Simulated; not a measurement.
# Zr2Ti3C5: further runs on a relaxed guess, part 3 of 4

Aim: for this structure of Zr2Ti3C5, compute bands, density of states and charges, tighten the relaxation and test it by its phonons.

DFT PBE, scalar-relativistic, plane waves, PAW. The steps go on from the part before.

## Step 4: A stricter relaxation, on the response runs' mesh and smearing

Input file input.yaml:

```yaml
crystal:
  lattice:
    - [1.591901403, 0.9190847035, 12.920130999]
    - [-1.591901403, 0.9190847035, 12.920130999]
    - [0.0, -1.8381694071, 12.920130999]
  atoms:
    - { symbol: Zr, position: [0.2025818773, 0.2025818773, 0.2025818773] }
    - { symbol: Zr, position: [0.7974181227, 0.7974181227, 0.7974181227] }
    - { symbol: Ti, position: [0.3965304563, 0.3965304563, 0.3965304563] }
    - { symbol: Ti, position: [0.0, 0.0, 0.0] }
    - { symbol: Ti, position: [0.6034695437, 0.6034695437, 0.6034695437] }
    - { symbol: C, position: [0.6982706596, 0.6982706596, 0.6982706596] }
    - { symbol: C, position: [0.3017293404, 0.3017293404, 0.3017293404] }
    - { symbol: C, position: [0.9052132573, 0.9052132573, 0.9052132573] }
    - { symbol: C, position: [0.5, 0.5, 0.5] }
    - { symbol: C, position: [0.0947867427, 0.0947867427, 0.0947867427] }
basis:
  ecutwfc: 420
kpoints:
  mp_grid: { grid: [12, 12, 12] }
hamiltonian:
  xc: pbe
scf:
  occupations: { method: fermi_dirac, width: 0.15 }
output:
  forces: true
  stress: true
  eigenvalues: true
  write_density: true
  write_potential: true
  elf: true
  volumetric_format: npy
relax:
  adjacent_minimum: "off"
  f_tol: 0.001
  max_steps: 60
  cell: { stress_tol: 0.01 }
```

Command:

```sh
$ dft run input.yaml --threads 4 --pin off --max-ram 8192MiB --backend cpu --events-out ev --progress --plain --runs-dir out
```

The log of the run:

```text
Warning: RAYON_NUM_THREADS=4 ignored (pool sized by the plan → 4); use --threads N
basis.fft_grid_basis auto: the FFT boxes are laid along the combinations [[1, -1, 0], [0, 1, 0], [0, -1, 1]] of the cell's own vectors, 3.184, 13.050 and 3.184 Å long. The dense box has 24×90×24 points. Along the cell's own vectors, as sized, it would have 90×90×90, 14.06 times as many. Of the 12 symmetry operations that the crystal satisfies within crystal.symmetry.tolerance (time reversal apart; of a slab, those that keep its plane) the dense box along the cell's own vectors carries 12, and the one as laid loses 8 of those. basis.fft_grid_basis: typed keeps the cell's own vectors: state it where this run's energies or levels are differenced outside the engine with another run's, or held beside a run that keeps those vectors. Those combinations have planes normal to reciprocal vector 3, as the cell's own vectors have. Each planar average written beside output.write_density, output.write_potential has a row for each plane of the box: 24. The volumetric files lie along those combinations, not along the cell's own vectors: a cube or XSF file states them, and fields.json those of NumPy files.
band count auto-derived: 52 (N_el = 80.0; filled up to band 40; 50 by the electrons, moments and atoms)
Engine: dft, x86_64-unknown-linux-gnu
Pseudopotentials: kind: paw
Pseudopotential: Zr, paw, valence charge 12, recommended cutoff 420 eV (normal), Zr.paw
Pseudopotential: Ti, paw, valence charge 12, recommended cutoff 420 eV (normal), Ti.paw
Pseudopotential: C, paw, valence charge 4, recommended cutoff 420 eV (normal), C.paw
Functional definition: PBE
  parameter kappa = 0.804
  parameter beta = 0.06672455060314922
  exchange = pbe_x(kappa = kappa, mu = beta*pi^2/3)
  correlation = pbe_c(beta = beta)
Crystal: 10 atoms, lattice volume = 113.420 Å³
Basis set: ecut = 420 eV, 2263 PW (Γ), FFT grids on a1−a2, a2, −a2+a3, exchange–correlation on 48×180×48 points (8 copies of the dense FFT grid, shifted against one another)
Bands: 52, of which v1, the nominal top of the filled ones, is band 40 counted from 1 (39 counted from 0)
Symmetry: 12 space group operations
Space group: R-3m (ITA 166), of the structure as read, at distance tolerance 4.8e-5 Å
k-points: 189 of 1728
Non-local potential: Zr, projectors of the file, l = 0: 3, l = 1: 2, l = 2: 2, l = 3: 2
Non-local potential: Ti, projectors of the file, l = 0: 3, l = 1: 2, l = 2: 3, l = 3: 1
Non-local potential: C, projectors of the file, l = 0: 2, l = 1: 2, l = 2: 1
PAW form: soft (Blöchl's): semilocal exchange-correlation on the pseudo side does not see the compensation charge
PAW one-centre angular grid: Zr, 590 points (default); XC on 64 Gauss nodes
PAW one-centre angular grid: Ti, 590 points (default); XC on 64 Gauss nodes
PAW one-centre angular grid: C, 110 points (default); XC on 64 Gauss nodes
Initial density: superposition of atomic densities (neutral atoms: chi_scale 0, normalization atom), corrected by the library's trained network
Initial wavefunctions: pseudopotential atomic-orbital guess
Functional: x = pbe(κ = 0.804, μ = 0.2195149727645171), c = pbe(β = 0.06672455060314922)
SCF iter   1: F=—  HF=-17129.273304 eV  |F-HF|=—  |Δ(HF+E_count)|=         —  Δρ=3.34e-3  dr2=4.67e-2  ethr=1.77e-3  ⟨swp⟩=4.1  Hψ=34799  notcnv=0
preconditioner: auto → Kerker (q_TF=auto, 2.574 Å⁻¹)  [metal: Δε(μ)=0.004 eV  Ē_g=6.900 eV  σ=0.150 eV  W_gap=0.01  n_scr=40 (ndim 8)  ℏωp=22.1 eV  f_vac=0.000  D(μ)=1.70/eV (n_scr^D=6)]
SCF iter   2: F=—  HF=-17129.270340 eV  |F-HF|=—  |Δ(HF+E_count)|=   2.96e-3  Δρ=1.65e-3  dr2=2.48e-2  ethr=5.83e-5  ⟨swp⟩=1.0  Hψ=11340  notcnv=0
SCF iter   3: F=—  HF=-17129.268889 eV  |F-HF|=—  |Δ(HF+E_count)|=   1.45e-3  Δρ=5.11e-4  dr2=5.01e-3  ethr=3.11e-5  ⟨swp⟩=1.0  Hψ=9829  notcnv=0
SCF iter   4: F=—  HF=-17129.268524 eV  |F-HF|=—  |Δ(HF+E_count)|=   3.66e-4  Δρ=2.85e-4  dr2=3.37e-4  ethr=6.26e-6  ⟨swp⟩=1.3  Hψ=10020  notcnv=0
SCF iter   5: F=—  HF=-17129.268497 eV  |F-HF|=—  |Δ(HF+E_count)|=   2.67e-5  Δρ=6.69e-5  dr2=1.36e-5  ethr=4.21e-7  ⟨swp⟩=2.0  Hψ=11193  notcnv=0
SCF iter   6: F=—  HF=-17129.268446 eV  |F-HF|=—  |Δ(HF+E_count)|=   5.11e-5  Δρ=1.89e-5  dr2=6.21e-7  ethr=1.70e-8  ⟨swp⟩=2.0  Hψ=13333  notcnv=0
SCF iter   7: F=-17129.268446 eV  HF=-17129.268446 eV  |F-HF|=3.66e-8  |Δ(HF+E_count)|=   6.26e-8  Δρ=4.39e-6  dr2=5.07e-8  ethr=1.25e-10  ⟨swp⟩=9.7  Hψ=59987  notcnv=0
SCF 1 converged in 7 iterations: F = -17129.268446 eV  dr2 = 5.07e-8
relax step   1: F+E_penalty+E_count = -17129.26844558 eV  Δ(F+E_penalty+E_count) = +0.000e0 eV  max|allowed force component| = 2.406e-2 eV/Å  Δτ_max = 0.0000 Å  P = +0.062 GPa  Ω = 113.420 Å³  (7 SCF iters, dr2 threshold 1.00e-7 eV, accepted)
Crystal: 10 atoms, lattice volume = 113.469 Å³
Initial density: handed on by an earlier stage of this run
Initial wavefunctions: those handed on with the density
iter 1 solved again at ethr=2.81e-6 eV; its pass at ethr=3.10e-3 eV (dr2=2.25e-3 eV) is discarded
SCF iter   1: F=—  HF=-17129.268555 eV  |F-HF|=—  |Δ(HF+E_count)|=         —  Δρ=4.89e-4  dr2=2.05e-3  ethr=2.81e-6  ⟨swp⟩=1.0  Hψ=33426  notcnv=0
preconditioner: auto → Kerker (q_TF=auto, 2.574 Å⁻¹)  [metal: Δε(μ)=0.004 eV  Ē_g=6.903 eV  σ=0.150 eV  W_gap=0.01  n_scr=40 (ndim 8)  ℏωp=22.0 eV  f_vac=0.000  D(μ)=1.71/eV (n_scr^D=6)]
SCF iter   2: F=—  HF=-17129.268481 eV  |F-HF|=—  |Δ(HF+E_count)|=   7.40e-5  Δρ=2.69e-4  dr2=1.01e-3  ethr=2.56e-6  ⟨swp⟩=1.0  Hψ=9828  notcnv=0
SCF iter   3: F=—  HF=-17129.268422 eV  |F-HF|=—  |Δ(HF+E_count)|=   5.87e-5  Δρ=8.11e-5  dr2=6.27e-5  ethr=1.27e-6  ⟨swp⟩=1.2  Hψ=9871  notcnv=0
SCF iter   4: F=—  HF=-17129.268356 eV  |F-HF|=—  |Δ(HF+E_count)|=   6.59e-5  Δρ=5.08e-5  dr2=1.14e-5  ethr=7.84e-8  ⟨swp⟩=2.0  Hψ=12464  notcnv=0
SCF iter   5: F=—  HF=-17129.268354 eV  |F-HF|=—  |Δ(HF+E_count)|=   1.56e-6  Δρ=1.46e-5  dr2=7.91e-7  ethr=1.42e-8  ⟨swp⟩=2.0  Hψ=11597  notcnv=0
SCF iter   6: F=—  HF=-17129.268354 eV  |F-HF|=—  |Δ(HF+E_count)|=   8.61e-8  Δρ=4.93e-6  dr2=5.94e-8  ethr=9.88e-10  ⟨swp⟩=2.1  Hψ=12517  notcnv=0
SCF iter   7: F=-17129.268354 eV  HF=-17129.268354 eV  |F-HF|=1.28e-9  |Δ(HF+E_count)|=   6.20e-9  Δρ=9.32e-7  dr2=1.79e-9  ethr=4.52e-11  ⟨swp⟩=7.8  Hψ=49735  notcnv=0
SCF 2 converged in 7 iterations: F = -17129.268354 eV  dr2 = 1.79e-9
relax step   2: F+E_penalty+E_count = -17129.26835435 eV  Δ(F+E_penalty+E_count) = +9.123e-5 eV  max|allowed force component| = 2.667e-2 eV/Å  Δτ_max = 0.0028 Å  P = -0.062 GPa  Ω = 113.469 Å³  energy of the carried Pulay correction = -7.052e-5 eV  (7 SCF iters, dr2 threshold 3.62e-8 eV, rejected (line search))
Crystal: 10 atoms, lattice volume = 113.449 Å³
iter 1 solved again at ethr=6.82e-7 eV; its pass at ethr=3.10e-3 eV (dr2=5.46e-4 eV) is discarded
SCF iter   1: F=—  HF=-17129.268547 eV  |F-HF|=—  |Δ(HF+E_count)|=         —  Δρ=2.56e-4  dr2=4.87e-4  ethr=6.82e-7  ⟨swp⟩=1.1  Hψ=33448  notcnv=0
preconditioner: auto → Kerker (q_TF=auto, 2.574 Å⁻¹)  [metal: Δε(μ)=0.014 eV  Ē_g=6.908 eV  σ=0.150 eV  W_gap=0.02  n_scr=40 (ndim 8)  ℏωp=22.0 eV  f_vac=0.000  D(μ)=1.70/eV (n_scr^D=6)]
SCF iter   2: F=—  HF=-17129.268528 eV  |F-HF|=—  |Δ(HF+E_count)|=   1.95e-5  Δρ=1.39e-4  dr2=2.34e-4  ethr=6.09e-7  ⟨swp⟩=1.0  Hψ=9828  notcnv=0
SCF iter   3: F=—  HF=-17129.268511 eV  |F-HF|=—  |Δ(HF+E_count)|=   1.61e-5  Δρ=4.17e-5  dr2=1.53e-5  ethr=2.92e-7  ⟨swp⟩=1.3  Hψ=9910  notcnv=0
SCF iter   4: F=—  HF=-17129.268456 eV  |F-HF|=—  |Δ(HF+E_count)|=   5.59e-5  Δρ=2.77e-5  dr2=3.39e-6  ethr=1.92e-8  ⟨swp⟩=2.0  Hψ=12901  notcnv=0
SCF iter   5: F=—  HF=-17129.268455 eV  |F-HF|=—  |Δ(HF+E_count)|=   8.66e-7  Δρ=8.02e-6  dr2=2.72e-7  ethr=4.24e-9  ⟨swp⟩=1.9  Hψ=10794  notcnv=0
SCF iter   6: F=—  HF=-17129.268455 eV  |F-HF|=—  |Δ(HF+E_count)|=   3.06e-8  Δρ=2.90e-6  dr2=2.09e-8  ethr=3.40e-10  ⟨swp⟩=2.1  Hψ=12546  notcnv=0
SCF iter   7: F=—  HF=-17129.268455 eV  |F-HF|=—  |Δ(HF+E_count)|=   2.38e-9  Δρ=5.11e-7  dr2=7.15e-10  ethr=2.61e-11  ⟨swp⟩=2.0  Hψ=13244  notcnv=0
SCF iter   8: F=—  HF=-17129.268455 eV  |F-HF|=—  |Δ(HF+E_count)|=  8.73e-11  Δρ=1.22e-7  dr2=6.65e-11  ethr=1.00e-12  ⟨swp⟩=2.0  Hψ=11854  notcnv=0
SCF iter   9: F=—  HF=-17129.268455 eV  |F-HF|=—  |Δ(HF+E_count)|=  7.28e-12  Δρ=4.14e-8  dr2=6.28e-12  ethr=1.00e-12  ⟨swp⟩=1.0  Hψ=9828  notcnv=0
SCF iter  10: F=-17129.268455 eV  HF=-17129.268455 eV  |F-HF|=3.64e-12  |Δ(HF+E_count)|=  7.28e-12  Δρ=1.16e-8  dr2=3.73e-13  ethr=1.00e-12  ⟨swp⟩=5.0  Hψ=32692  notcnv=0
SCF 3 converged in 10 iterations: F = -17129.268455 eV  dr2 = 3.73e-13
relax step   3: F+E_penalty+E_count = -17129.26845461 eV  Δ(F+E_penalty+E_count) = -9.023e-6 eV  max|allowed force component| = 4.469e-3 eV/Å  Δτ_max = 0.0013 Å  P = -0.008 GPa  Ω = 113.449 Å³  energy of the carried Pulay correction = -4.164e-5 eV  (10 SCF iters, accepted)
[... 11 lines left out ...]
relax step   4: F+E_penalty+E_count = -17129.26845446 eV  Δ(F+E_penalty+E_count) = +1.420e-7 eV  max|allowed force component| = 2.351e-3 eV/Å  Δτ_max = 0.0002 Å  P = -0.009 GPa  Ω = 113.450 Å³  energy of the carried Pulay correction = -4.332e-5 eV  (6 SCF iters, dr2 threshold 1.25e-9 eV, accepted)
[... 9 lines left out ...]
relax step   5: F+E_penalty+E_count = -17129.26846023 eV  Δ(F+E_penalty+E_count) = -5.762e-6 eV  max|allowed force component| = 3.197e-4 eV/Å  Δτ_max = 0.0001 Å  P = -0.001 GPa  Ω = 113.447 Å³  energy of the carried Pulay correction = -3.824e-5 eV  (6 SCF iters, dr2 threshold 3.85e-10 eV, accepted)
Initial wavefunctions: pseudopotential atomic-orbital guess (no wavefunctions were taken with the density)
iter 1 solved again at ethr=2.99e-8 eV; its pass at ethr=3.10e-3 eV (dr2=2.39e-5 eV) is discarded
SCF iter   1: F=—  HF=-17129.268547 eV  |F-HF|=—  |Δ(HF+E_count)|=         —  Δρ=1.21e-6  dr2=3.96e-10  ethr=2.99e-8  ⟨swp⟩=3.3  Hψ=62267  notcnv=0
eigensolver tolerance schedule: the retry pair's looser diagonalisation over-reported the residual by 60382.36 of it (diagonalisation noise at 1.39 of the residual, at the tolerance the schedule requests for it); recorded, not acted on — ethr = c·dr2/N_el stays at c = 1.0e-1
SCF iter   2: F=—  HF=-17129.268496 eV  |F-HF|=—  |Δ(HF+E_count)|=   5.17e-5  Δρ=5.74e-7  dr2=7.50e-11  ethr=1.00e-12  ⟨swp⟩=3.6  Hψ=25939  notcnv=0
SCF iter   3: F=—  HF=-17129.268496 eV  |F-HF|=—  |Δ(HF+E_count)|=  1.16e-10  Δρ=3.10e-7  dr2=2.53e-11  ethr=1.00e-12  ⟨swp⟩=1.0  Hψ=9828  notcnv=0
iter 4 did not close the SCF: its close was put off for the readings that it lacked (scf_convergence_deferred on its scf_iter line)
SCF iter   4: F=-17129.268496 eV  HF=-17129.268496 eV  |F-HF|=7.28e-12  |Δ(HF+E_count)|=  5.09e-11  Δρ=3.40e-8  dr2=3.51e-12  ethr=1.00e-12  ⟨swp⟩=1.0  Hψ=9828  notcnv=0
iter 5 did not close the SCF: its close was put off for the readings that it lacked (scf_convergence_deferred on its scf_iter line)
SCF iter   5: F=-17129.268496 eV  HF=-17129.268496 eV  |F-HF|=0.00e0  |Δ(HF+E_count)|=    0.00e0  Δρ=1.35e-8  dr2=1.34e-12  ethr=1.00e-12  ⟨swp⟩=1.0  Hψ=9828  notcnv=0
iter 6 did not close the SCF: its close was put off for the readings that it lacked (scf_convergence_deferred on its scf_iter line)
SCF iter   6: F=-17129.268496 eV  HF=-17129.268496 eV  |F-HF|=3.64e-12  |Δ(HF+E_count)|=  3.64e-12  Δρ=6.31e-9  dr2=1.20e-13  ethr=1.00e-12  ⟨swp⟩=1.0  Hψ=9828  notcnv=0
iter 7 did not close the SCF: its close was put off for the readings that it lacked (scf_convergence_deferred on its scf_iter line)
SCF iter   7: F=-17129.268496 eV  HF=-17129.268496 eV  |F-HF|=0.00e0  |Δ(HF+E_count)|=  3.64e-12  Δρ=2.27e-9  dr2=1.02e-14  ethr=1.00e-12  ⟨swp⟩=1.0  Hψ=9828  notcnv=0
SCF iter   8: F=-17129.268496 eV  HF=-17129.268496 eV  |F-HF|=1.09e-11  |Δ(HF+E_count)|=  3.64e-12  Δρ=7.46e-10  dr2=7.20e-16  ethr=1.00e-12  ⟨swp⟩=2.1  Hψ=23784  notcnv=0
SCF 6 converged in 8 iterations: F = -17129.268496 eV  dr2 = 7.20e-16
relax step   6: F+E_penalty+E_count = -17129.26849576 eV  Δ(F+E_penalty+E_count) = -3.553e-5 eV  max|allowed force component| = 3.159e-4 eV/Å  Δτ_max = 0.0000 Å  P = -0.001 GPa  Ω = 113.447 Å³  stress off target by 8.06e-4 GPa  SCF on the basis re-selected at this cell (its energy is not comparable with the rows above)  (8 SCF iters)
basis re-selected at this cell: Δ(F+E_penalty+E_count) = -3.553e-5 eV, ΔP = +0.000 GPa vs the last step (what re-selecting the basis moved, of the pressure what is left beyond the Pulay correction that the steps carried, after the strain that the cell walked since its last selection, with what the two solves' SCF thresholds leave and, on support functions, any second-order correction that the steps lacked; it is no measure of the basis error at this ecutwfc). This SCF's stress stands 8.06e-4 GPa from its target on what of the cell is left free (relax.cell.stress_tol is 1.00e-2 GPa) and its largest allowed force component is 3.16e-4 eV/Å (relax.f_tol is 1.00e-3 eV/Å): within both
SCF converged after 8 iterations
Free energy (F): -17129.268496 eV
Harris-Foulkes:  -17129.268496 eV  (|F-HF|=1.09e-11)
Internal energy: -17129.137342 eV  (E = F + TS)
E sigma→0 (E₀):  -17129.202919 eV
Entropy (-TS):   -0.131153 eV (-13.115 meV/atom)
Fermi energy:    14.674488 eV
--- Per-component energies (eV) ---
  E_band       = -436.233763
  E_kinetic    = 1930.349209
  E_local      = -3697.307916  (includes V_loc(G=0)·N_el)
  E_nonlocal   = 305.023750
  E_hartree    = 1389.265078
  E_xc         = -864.636400
  E_vxc        = -1057.184492  (∫ρ·V_xc dr)
  E_paw        = -9539.215754  (= ΣΔE_a)
  E_vpaw       = -695.644942  (= ΣTr[D̂ρ^β])
  E_aug_tail   = 0.000472  (compensation charges beyond the density's cutoff)
  E_ewald      = -6652.615782
  E_smearing   = -0.131153  (= −TS)
  E_closure    = 0.000000  (closes the sum)
  Σ components = -17129.268496   (vs F -17129.268496, Δ=0.00e0)
--- Forces (eV/Å), atoms counted from 1 ---
  atom   1  Zr     0.00000000    -0.00000000     0.00031595
  atom   2  Zr     0.00000000     0.00000000    -0.00031595
  atom   3  Ti     0.00000000    -0.00000000     0.00014501
  atom   4  Ti     0.00000000     0.00000000    -0.00000000
  atom   5  Ti     0.00000000     0.00000000    -0.00014501
  atom   6  C      0.00000000     0.00000000    -0.00013141
  atom   7  C     -0.00000000    -0.00000000     0.00013141
  atom   8  C      0.00000000     0.00000000    -0.00017684
  atom   9  C      0.00000000     0.00000000     0.00000000
  atom  10  C      0.00000000    -0.00000000     0.00017684
  max |Σ_I F_I| component: 5.42e-20 eV/Å
--- Stress (GPa, compression-positive) ---
       -0.000806       0.000000      -0.000000
        0.000000      -0.000806       0.000000
       -0.000000       0.000000      -0.000127
  P = ⅓ Tr σ = -0.0006 GPa (-0.006 kbar)
--- Band table (eV; the first three rows and the last of 189) ---
  k-point 0: bands = ["-42.0133", "-41.9711", "-41.9562", "-33.2200", "-33.1695", "-18.4369", "-18.2639", "-18.1407", "-18.1407", "-18.1177", "-18.1046", "-18.1046", "-18.0935", "-18.0935", "-11.6907", "-11.2276", "-10.9124", "-10.9124", "-10.8820", "-10.8820", "2.7131", "3.6021", "3.7411", "5.5565", "5.6787", "9.8165", "9.8205", "11.8515", "11.8515", "12.0560", "12.0560", "12.8315", "12.8366", "13.4352", "13.4352", "13.4912", "13.4912", "15.3546", "15.3546", "15.5283", "15.9665", "15.9665", "16.0371", "16.1397", "16.1397", "16.3939", "16.3939", "16.9197", "16.9197", "17.0829", "17.2236", "17.5922"]
  k-point 1: bands = ["-42.0106", "-41.9691", "-41.9549", "-33.2117", "-33.1626", "-18.4301", "-18.2659", "-18.1551", "-18.1468", "-18.1359", "-18.1111", "-18.1085", "-18.1022", "-18.0953", "-11.6718", "-11.2259", "-10.9766", "-10.9465", "-10.9306", "-10.8922", "2.8435", "3.6912", "3.8666", "5.5385", "5.6500", "9.8392", "9.9441", "11.8329", "11.8846", "12.1273", "12.1595", "12.3638", "12.6915", "13.2325", "13.3215", "13.5729", "13.6571", "14.6689", "14.9316", "14.9587", "15.5222", "15.8192", "15.9034", "16.2098", "16.4632", "16.6949", "16.8043", "17.2083", "17.2258", "17.3450", "17.5789", "17.7334"]
  k-point 2: bands = ["-42.0033", "-41.9637", "-41.9513", "-33.1888", "-33.1441", "-18.4116", "-18.2798", "-18.1933", "-18.1754", "-18.1627", "-18.1504", "-18.1193", "-18.1066", "-18.1010", "-11.6208", "-11.2516", "-11.1310", "-11.1041", "-10.9772", "-10.9229", "3.2113", "3.9622", "4.1818", "5.5115", "5.5223", "10.0540", "10.2043", "11.5910", "11.8845", "11.9799", "12.0731", "12.2523", "12.4350", "12.8927", "13.1800", "13.4204", "13.4791", "13.8888", "14.0663", "14.2378", "15.1254", "15.6933", "15.9918", "16.5600", "16.6760", "17.0586", "17.0735", "17.1779", "17.3167", "17.6388", "18.1033", "18.1971"]
  k-point 188: bands = ["-42.0133", "-41.9711", "-41.9562", "-33.2200", "-33.1695", "-18.4370", "-18.2637", "-18.1407", "-18.1407", "-18.1177", "-18.1046", "-18.1046", "-18.0935", "-18.0935", "-11.6907", "-11.2276", "-10.9124", "-10.9124", "-10.8820", "-10.8820", "2.8211", "3.1515", "4.6011", "4.6047", "6.1782", "9.1442", "11.2093", "11.2123", "11.7415", "11.7415", "12.4912", "12.4912", "12.5947", "12.5947", "14.4420", "14.4463", "14.5668", "14.5668", "14.7925", "14.7925", "15.4820", "15.4820", "16.0091", "16.0091", "16.4155", "16.8862", "16.9654", "16.9654", "17.2237", "17.2237", "17.6330", "17.7409"]
--- Relaxed structure (5 steps of the walk, 4 accepted, 1 SCFs on fresh bases) ---
  F+E_penalty+E_count = -17129.26849576 eV   max|allowed force component| = 3.159e-4 eV/Å   (the final SCF, on the basis selected at the relaxed cell)
  cell:  # Å, volume = 113.4468 Å³
    - [1.5921460769203437, 0.9192259660824985, 12.919199886302243]
    - [-1.5921460769203437, 0.9192259660824985, 12.919199886302243]
    - [5.502718355325872e-34, -1.8384519322149946, 12.919199886298687]
  atoms:
    - { symbol: Zr, position: [0.2026153240117601, 0.2026153240117601, 0.20261532401176013] }
    - { symbol: Zr, position: [0.7973846759882397, 0.7973846759882397, 0.7973846759882398] }
    - { symbol: Ti, position: [0.39649614577963654, 0.39649614577963654, 0.3964961457796366] }
    - { symbol: Ti, position: [-1.4685252046068015e-21, -1.4685252046068047e-21, -1.4685252045239414e-21] }
    - { symbol: Ti, position: [0.6035038542203635, 0.6035038542203635, 0.6035038542203635] }
    - { symbol: C, position: [0.6982617143837372, 0.6982617143837372, 0.6982617143837372] }
    - { symbol: C, position: [0.30173828561626276, 0.30173828561626276, 0.3017382856162628] }
    - { symbol: C, position: [0.9052265068991343, 0.9052265068991343, 0.9052265068991344] }
    - { symbol: C, position: [0.4999999999999999, 0.4999999999999999, 0.5] }
    - { symbol: C, position: [0.09477349310086551, 0.09477349310086551, 0.09477349310086552] }
```

It took 4.1 min on 4 threads of Intel Xeon at 2.50GHz (Skylake/Cascade Lake), shared host; peak memory 1.2 GiB.

The steps of the relaxation:

| step | E - E(step 1) (eV/cell) | largest force component (eV/Å) | pressure (GPa) | volume (Å³) |
| --- | --- | --- | --- | --- |
| 1 | 0.0000 | 0.0241 | 0.06 | 113.42 |
| 2 | 0.0001 | 0.0267 | -0.06 | 113.47 |
| 3 | 0.0000 | 0.0045 | -0.01 | 113.45 |
| 4 | 0.0000 | 0.0024 | -0.01 | 113.45 |
| 5 | 0.0000 | 0.0003 | 0.00 | 113.45 |
| 6 | -0.0001 | 0.0003 | 0.00 | 113.45 |

Step 1 is the start. Step 6 repeats the geometry before it on a plane-wave basis chosen anew for that cell, so its energy need not be comparable with the rows above. Step 2 was tried and not accepted.

Lengths and angles in the start's conventional setting:

|  | before | after | change |
| --- | --- | --- | --- |
| a (Å) | 3.184 | 3.184 | 0.0 % |
| b (Å) | 3.184 | 3.184 | 0.0 % |
| c (Å) | 38.760 | 38.758 | 0.0 % |
| volume (Å³/atom) | 11.34 | 11.34 | 0.0 % |
| shortest distance (Å) | 2.209 | 2.208 | 0.0 % |
| space group (0.01 Å) | R-3m | R-3m | same |

Forces and stress were held to the start's 12 operations: a distortion of lower symmetry was not tested.

Axes a, b and c in the maps are those of this run's conventional cell (a, b, c = 3.184, 3.184, 38.758 Å).

Density in a lattice plane of the grid's cell (edges 3.18 and 38.76 Å, at 0.000 of the third edge), which holds Zr and Ti and C.

Ten even steps from '0' (0.12 e/Å³) to '9' (10.12 e/Å³):
```
000000
110001
000000
230003
000000
110001
000000
940004
000000
110001
000000
940004
000000
110001
000000
230003
000000
110001
000000
940004
```
Columns run along the first of these edges and rows up along the second, over one cell in 6 and 20 even steps from the bottom left corner. Atoms in the plane (fractional): Zr at (1.00, 0.20), Zr at (0.00, 0.80), Ti at (1.00, 0.40), Ti at (0.00, 0.00), Ti at (0.00, 0.60), C at (0.00, 0.70), C at (0.00, 0.30), C at (0.00, 0.91), C at (0.00, 0.50), C at (0.00, 0.09).

ELF in the same plane.

Ten even steps from ' ' (0.00) to '@' (0.77):
```
::::::::::::
::@@##::##@@
::::------::
  @@::::--@@
::--++**++--
  @@%%::%%@@
::::--==--::
..##..--..##
::::::--::::
  %%%%::%%%%
::::::--::::
..##..--..##
::::--==--::
  @@%%::%%@@
::--++**++--
  @@--::::@@
::::------::
::@@##::##@@
::::::::::::
  ##..--..##
```
Columns run along the first of these edges and rows up along the second, over one cell in 6 and 20 even steps from the bottom left corner. Atoms in the plane (fractional): Zr at (1.00, 0.20), Zr at (0.00, 0.80), Ti at (1.00, 0.40), Ti at (0.00, 0.00), Ti at (0.00, 0.60), C at (0.00, 0.70), C at (0.00, 0.30), C at (0.00, 0.91), C at (0.00, 0.50), C at (0.00, 0.09).

Both are smooth fields of the valence electrons: close to the nuclei they are not physical.

Outside the cores ELF peaks at 0.81 in the shell around C, 0.8 Å from C; 0.81 beside C, off the lines to its neighbours, 0.8 Å from C.

[end of part 3 of 4]
